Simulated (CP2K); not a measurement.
# CH8N2Si2 (SMILES [SiH3]/N=C\N[SiH3]): AM1

What is the energy change on altering one bond length of CH8N2Si2 at AM1? 

The results are computed with CP2K 2026.2.

2 further runs of the same task are left out: 2 that didn't finish.

### 1 The system as given

CH8N2Si2: 13 atoms, total charge 0, spin state singlet. As SMILES, `[SiH3]/N=C\N[SiH3]`. Geometry: a rough force-field guess. This is one conformer, not always the lowest.

Bond lengths: Si1–N2 1.686 Å, N2–C3 1.259 Å, C3–N4 1.415 Å, N4–Si5 1.716 Å, Si1–H6 1.542 Å, Si1–H7 1.512 Å, Si1–H8 1.436 Å, C3–H9 1.176 Å, N4–H10 0.944 Å, Si5–H11 1.486 Å, Si5–H12 1.513 Å, Si5–H13 1.445 Å. Some angles: Si1–N2–C3 118.8°, N2–C3–N4 137.3°, C3–N4–Si5 111.9°, N2–Si1–H6 108.2°, N2–Si1–H7 109.9°, N2–Si1–H8 112.7°, N2–C3–H9 114.6°, N4–C3–H9 107.9°, C3–N4–H10 112.7°, Si5–N4–H10 107.1°.

### 2 Energy and forces at AM1

Contents of molecule.xyz:

```xyz
13

Si    -1.916600     1.060600    -0.180900
N     -0.804200     1.013900     1.085100
C      0.363900     0.606300     0.852200
N      1.106800     0.164500    -0.268000
Si     1.206600    -1.547100    -0.335400
H     -3.238100     1.643200     0.358900
H     -1.445900     2.028000    -1.243300
H     -2.154500    -0.233500    -0.756400
H      1.097400     0.670100     1.769400
H      1.991400     0.494800    -0.271700
H     -0.133800    -2.189300    -0.314000
H      2.025800    -1.923900     0.879600
H      1.921700    -1.822200    -1.560800
```

Contents of molecule.inp:

```
&GLOBAL
    PROJECT molecule
    RUN_TYPE ENERGY_FORCE
    PRINT_LEVEL MEDIUM
&END GLOBAL

&FORCE_EVAL
    METHOD QUICKSTEP
    &DFT
        &QS
            METHOD AM1
            EPS_DEFAULT 1.0E-10
            &SE
                &COULOMB
                    CUTOFF [angstrom] 50
                    RC_RANGE [angstrom] 0
                &END COULOMB
                &EXCHANGE
                    CUTOFF [angstrom] 50
                    RC_RANGE [angstrom] 0
                &END EXCHANGE
            &END SE
        &END QS
        &POISSON
            PERIODIC NONE
            POISSON_SOLVER ANALYTIC
        &END POISSON
        &SCF
            SCF_GUESS ATOMIC
            EPS_SCF 1.0E-06
            MAX_SCF 40
            &OT
                MINIMIZER DIIS
                PRECONDITIONER FULL_ALL
            &END OT
            &OUTER_SCF
                EPS_SCF 1.0E-06
                MAX_SCF 8
            &END OUTER_SCF
        &END SCF
        &PRINT
            &MOMENTS
                PERIODIC F
                REFERENCE COM
                MAX_MOMENT 1
            &END MOMENTS
            &MO_CUBES
                NLUMO 3
                NHOMO -1
                WRITE_CUBE F
            &END MO_CUBES
            &HIRSHFELD OFF
            &END HIRSHFELD
        &END PRINT
    &END DFT
    &SUBSYS
        &CELL
            ABC 15.3 14.2 13.3
            PERIODIC NONE
        &END CELL
        &TOPOLOGY
            COORD_FILE_NAME molecule.xyz
            COORD_FILE_FORMAT XYZ
            &CENTER_COORDINATES
            &END CENTER_COORDINATES
        &END TOPOLOGY
    &END SUBSYS
    &PRINT
        &FORCES ON
        &END FORCES
    &END PRINT
&END FORCE_EVAL
```

Command:

```bash
$ OMP_NUM_THREADS=1 cp2k.psmp -i molecule.inp > molecule.out 2>&1
```

What it wrote:

```text
CP2K| version string:                                       CP2K version 2026.2
[...]
 GLOBAL| Method name                                                        CP2K
[...]
 GLOBAL| Run type                                                   ENERGY_FORCE
[...]
                             - Atoms:                                         13
[...]
                             - Spherical basis functions:                     28
[...]
 Number of electrons:                                                         30
[...]
     1 OT DIIS     0.15E+00    0.0     0.32622739       -24.3043281818 -2.43E+01
[...]
     9 OT DIIS     0.15E+00    0.0     0.00000062       -30.0874579366 -6.99E-10
  *** SCF run converged in     9 steps ***
  Core-core repulsion energy [eV]:                           2139.84446264377357
  Core Hamiltonian energy [eV]:                             -1258.22498182335153
  Two-electron integral energy [eV]:                        -3400.68169600169495
  Electronic energy [eV]:                                   -2958.56582982419877
  Total energy [eV]:                                         -818.72136718042509
  Atomic reference energy [eV]:                               819.49227878076465
  Heat of formation [kcal/mol]:                                17.77764524231511
[...]
 SE_DIPOLE| Moment [Debye]         -1.79923622       1.34253131       0.51359739
 SE_DIPOLE| Derivative [a.u.]       0.00000000       0.00000000       0.00000000
 *** WARNING in qs_scf_post_se.F:140 :: Printing of MO cube files not ***
 *** implemented for Semi-Empirical method.                           ***
 ENERGY| Total FORCE_EVAL ( QS ) energy [hartree]            -30.087457936613859
 FORCES| Atomic forces [hartree/bohr]
 FORCES|   Atom     x               y               z               |f|
 FORCES|      1 -4.48161937E-02  3.44070896E-02 -1.78962015E-02   5.92673018E-02
 FORCES|      2  6.82898604E-03 -6.29143188E-03 -3.99954010E-04   9.29392967E-03
 FORCES|      3  6.08905390E-02  1.35695665E-02  4.84947632E-02   7.90160296E-02
 FORCES|      4 -5.20608175E-02 -1.38797530E-02  6.61962295E-03   5.42843962E-02
 FORCES|      5 -5.75958487E-03 -2.20759688E-02  6.09860649E-03   2.36159738E-02
 FORCES|      6  1.75279888E-02 -9.79778960E-03 -9.47260311E-03   2.22026413E-02
 FORCES|      7 -6.65725398E-03 -9.66257962E-03  6.74389429E-03   1.35338312E-02
 FORCES|      8 -4.17351261E-03 -8.72623740E-03 -6.48795498E-03   1.16472738E-02
 FORCES|      9 -1.65955120E-02 -5.80301859E-04 -1.21082265E-02   2.05513240E-02
 FORCES|     10  3.97831012E-02  3.46387828E-02 -4.22215026E-03   5.29184936E-02
 FORCES|     11  8.76138738E-03  1.10446275E-03  3.52227994E-04   8.83774922E-03
 FORCES|     12 -7.85673476E-03 -4.04935279E-03 -1.26347510E-02   1.54195483E-02
 FORCES|     13  4.12760688E-03 -8.65648661E-03 -5.08727363E-03   1.08559777E-02
[...]
```

Wall time 1.6 s (1 thread of AMD EPYC 7R43 (Zen 3), shared host); peak memory 0.18 GiB.

### 3 The distorted shape at the same level

Contents of molecule.xyz:

```xyz
13

Si    -2.173316     1.038271    -0.501909
N     -1.060916     0.991571     0.764091
C      0.107184     0.583971     0.531191
N      0.850084     0.142171    -0.589009
Si     0.949884    -1.569429    -0.656409
H     -3.494816     1.620871     0.037891
H     -1.702616     2.005671    -1.564309
H     -2.411216    -0.255829    -1.077409
H      1.097400     0.670100     1.769400
H      1.734684     0.472471    -0.592709
H     -0.390516    -2.211629    -0.635009
H      1.769084    -1.946229     0.558591
H      1.664984    -1.844529    -1.881809
```

Contents of calc.inp:

```
&global
    project_name calc
    run_type ENERGY_FORCE
    print_level MEDIUM
&end global
&force_eval
    method QUICKSTEP
    &dft
        &qs
            method AM1
            eps_default 1.0E-10
            &se
                &coulomb
                    cutoff [angstrom] 50
                    rc_range [angstrom] 0
                &end coulomb
                &exchange
                    cutoff [angstrom] 50
                    rc_range [angstrom] 0
                &end exchange
            &end se
        &end qs
        &poisson
            periodic NONE
            poisson_solver ANALYTIC
        &end poisson
        &scf
            scf_guess ATOMIC
            eps_scf 1.0E-06
            max_scf 40
            &ot
                minimizer DIIS
                preconditioner FULL_ALL
            &end ot
            &outer_scf
                eps_scf 1.0E-06
                max_scf 8
            &end outer_scf
        &end scf
        &print
            &moments
                periodic F
                reference COM
                max_moment 1
            &end moments
            &mo_cubes
                nlumo 3
                nhomo -1
                write_cube F
            &end mo_cubes
            &hirshfeld OFF
            &end hirshfeld
        &end print
    &end dft
    &subsys
        &cell
            abc 15.3 14.2 13.7
            periodic NONE
        &end cell
        &topology
            coord_file_name molecule.xyz
            coord_file_format XYZ
            &center_coordinates
            &end center_coordinates
        &end topology
    &end subsys
    &print
        &forces ON
        &end forces
    &end print
&end force_eval
```

Command:

```bash
$ OMP_NUM_THREADS=1 cp2k.psmp -i calc.inp > calc.out 2>&1
```

What it wrote, cut to the lines that bear on the results:

```text
CP2K| version string:                                       CP2K version 2026.2
[...]
 GLOBAL| Method name                                                        CP2K
[...]
 GLOBAL| Run type                                                   ENERGY_FORCE
[...]
                             - Atoms:                                         13
[...]
                             - Spherical basis functions:                     28
[...]
 Number of electrons:                                                         30
[...]
     1 OT DIIS     0.15E+00    0.0     0.32472935       -24.3648449363 -2.44E+01
[...]
    10 OT DIIS     0.15E+00    0.0     0.00000057       -30.0301039082 -2.41E-10
  *** SCF run converged in    10 steps ***
  Core-core repulsion energy [eV]:                           2120.42139272141458
  Core Hamiltonian energy [eV]:                             -1254.59013246568202
  Two-electron integral energy [eV]:                        -3365.98388990746525
  Electronic energy [eV]:                                   -2937.58207741941487
  Total energy [eV]:                                         -817.16068469799995
  Atomic reference energy [eV]:                               819.49227878076465
  Heat of formation [kcal/mol]:                                53.76784113018471
[...]
 SE_DIPOLE| Moment [Debye]         -1.88192097       1.40072665       0.58895032
 SE_DIPOLE| Derivative [a.u.]       0.00000000       0.00000000       0.00000000
 *** WARNING in qs_scf_post_se.F:140 :: Printing of MO cube files not ***
 *** implemented for Semi-Empirical method.                           ***
 ENERGY| Total FORCE_EVAL ( QS ) energy [hartree]            -30.030103908216994
[...]
```

It took 1.7 s on 1 thread of AMD EPYC 7R43 (Zen 3), shared host; peak memory 0.18 GiB.

### 4 Results

At AM1:

| quantity | value |
| --- | --- |
| first shape: total energy | -30.08746 Eh |
| first shape: dipole moment | 2.30 D |
| first shape: heat of formation at this unrelaxed shape | 17.8 kcal/mol |
| first shape: largest force on an atom | 4.063 eV/Å |
| distorted shape: total energy | -30.03010 Eh |
| distorted shape: dipole moment | 2.42 D |
| distorted shape: heat of formation at this unrelaxed shape | 53.8 kcal/mol |
| distorted shape: largest force on an atom | 5.962 eV/Å |
| energy change with the C3–H9 bond stretched from 1.176 to 1.588 Å | 1.561 eV |

In words: One bond (distorted shape) is far stretched, which a spin-restricted single reference describes badly. With the C3–H9 bond stretched from 1.176 to 1.588 Å the energy rises by 1.56 eV (151 kJ/mol). The first shape isn't relaxed at this level, so the change isn't measured from a minimum. The largest force (first shape) is 4.06 eV/Å: the shape isn't a stationary point for this species at this level.
